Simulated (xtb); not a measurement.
# SnH3I (SnIH3): GFN1-xTB

Aim: a single-point energy of SnH3I (SnIH3). 

The results are computed with xtb 6.7.1.

4 further runs of the same task are left out: 4 set aside as unsound or not needed.

## (1) The system as given

SnH3I has 5 atoms, charge 0, and is taken as a singlet. SMILES: `[H][Sn]([H])([H])[I]`. Geometry: a GFN2-xTB relaxation, a rough one for these elements and not checked as a minimum.

Bond lengths: Sn1–I2 2.653 Å, Sn1–H3 1.670 Å, Sn1–H4 1.670 Å, Sn1–H5 1.670 Å. Angles: I2–Sn1–H3 107.2°, I2–Sn1–H4 107.2°, I2–Sn1–H5 107.2°, H3–Sn1–H4 111.6°, H3–Sn1–H5 111.7°, H4–Sn1–H5 111.6°.

## (2) A single-point energy at GFN1-xTB

The input, xcontrol:

```
$scc
   broydamp=0.05
$end
```

The input, coord:

```
$coord
     -0.002022006953      0.003571582376     -0.442271502207  sn
      0.023886138215     -0.042556632327      4.570510502281  i
      3.006705442370      0.022317665532     -1.391896674354  h
     -1.521588578287      2.617988778534     -1.343066151294  h
     -1.506962098083     -2.601321394115     -1.393276174425  h
$end
```

On the command line:

```sh
$ xtb coord --input xcontrol --gfn 1 > run.log 2> xtb.err
```

The log of the run:

```text
* xtb version 6.7.1
[...]
          :  # basis functions                  26          :
[...]
          :  # electrons                        14          :
[...]
          :  Hamiltonian                  GFN1-xTB          :
[...]
          :  net charge                          0          :
          :  unpaired electrons                  0          :
[...]
   *** convergence criteria satisfied after 12 iterations ***
[...]
         ::                     SUMMARY                     ::
         :::::::::::::::::::::::::::::::::::::::::::::::::::::
         :: total energy              -8.084241551380 Eh    ::
         :: gradient norm              0.012394828723 Eh/a0 ::
         :: HOMO-LUMO gap              5.257400805130 eV    ::
         ::.................................................::
         :: SCC energy                -8.106166839557 Eh    ::
         :: -> electrostatic           0.000445906982 Eh    ::
         :: repulsion energy           0.023289381595 Eh    ::
         :: dispersion energy         -0.001364093419 Eh    ::
         :: halogen bond corr.         0.000000000000 Eh    ::
         :: add. restraining           0.000000000000 Eh    ::
         :: total charge               0.000000000000 e     ::
         :::::::::::::::::::::::::::::::::::::::::::::::::::::
[...]
         7        2.0000           -0.4118179             -11.2061 (HOMO)
         8                         -0.2186120              -5.9487 (LUMO)
[...]
     #   Z sym  total        # sym  WBO       # sym  WBO       # sym  WBO
 ---------------------------------------------------------------------------
     1  50 sn   3.136 --     2 i    1.001     4 h    0.712     3 h    0.712
                             5 h    0.712
     2  53 i    1.263 --     1 sn   1.001
     3   1 h    1.002 --     1 sn   0.712     5 h    0.102     4 h    0.101
     4   1 h    1.002 --     1 sn   0.712     5 h    0.101     3 h    0.101
     5   1 h    1.002 --     1 sn   0.712     3 h    0.102     4 h    0.101
 ---------------------------------------------------------------------------
[...]
          | TOTAL ENERGY               -8.084241551380 Eh   |
          | GRADIENT NORM               0.012394828723 Eh/α |
          | HOMO-LUMO GAP               5.257400805130 eV   |
           -------------------------------------------------
[...]
```

Standard error:

```text
normal termination of xtb
```

Run time: 0.026 s. Hardware: 1 thread of Intel Xeon Platinum 8488C (Sapphire Rapids), shared host.

## (3) What came out

At GFN1-xTB:

```
         quantity         value
     total energy   -8.08424 Eh
    dipole moment        1.35 D
      HOMO energy     -11.21 eV
      LUMO energy      -5.95 eV
    HOMO–LUMO gap       5.26 eV
dispersion energy  -3.58 kJ/mol
```
